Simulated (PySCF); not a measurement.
# TMS (C4H12Si): NMR shifts at several levels of theory

Programs: PySCF 2.14.0, with density-fitted response routines of our own. Each step states its level of theory. These are calculated values for one molecule in the gas phase, unless marked as measured. Atoms are numbered from 0 throughout.

### 1 Starting geometry

17 atoms, charge 0, multiplicity 1; geometry from: GFN2-xTB.

Bonds of the start (Å): C0–Si1 1.91, Si1–C2 1.91, Si1–C3 1.91, Si1–C4 1.91, C0–H5 1.09, C0–H6 1.09, C0–H7 1.09, C2–H8 1.09, C2–H9 1.09, C2–H10 1.09, C3–H11 1.09, C3–H12 1.09, C3–H13 1.09, C4–H14 1.09, C4–H15 1.09, C4–H16 1.09.

### 2 NMR shieldings: LC-wPBE/aug-cc-pVDZ

What the job is given:

```
{"job": {"kind": "nmr", "xc": "LC-wPBE", "basis": "aug-cc-pVDZ", "pop": false}, "charge": 0, "multiplicity": 1}
C     -0.406572    -1.213421    -1.419378
Si    -0.001168    -0.000673    -0.001754
C      0.008130     1.785545    -0.675355
C     -1.319794    -0.154927     1.370252
C      1.716091    -0.415535     0.721562
H     -1.379676    -1.003559    -1.853159
H     -0.418731    -2.241638    -1.070248
H      0.327027    -1.147965    -2.217335
H      0.242457     2.501867     0.106393
H     -0.958122     2.057909    -1.089187
H      0.746490     1.907664    -1.462097
H     -2.312057     0.075313     0.994143
H     -1.350945    -1.160472     1.779082
H     -1.116988     0.525824     2.191677
H      1.746276    -1.426357     1.117085
H      2.493128    -0.336762    -0.032799
H      1.977455     0.259220     1.531210
```

Method: GIAO LC-wPBE/aug-cc-pVDZ NMR shielding, non-relativistic, gas phase.

Started as:

```sh
> OMP_NUM_THREADS=1 python probes_run.py task.json out
```

This one command runs all jobs of the session in turn.

Q: Estimate the wall time and peak memory of this first job on 1 thread of Intel Xeon at 2.30GHz, shared host.

About 32 s, with a peak of 1.3 GiB.
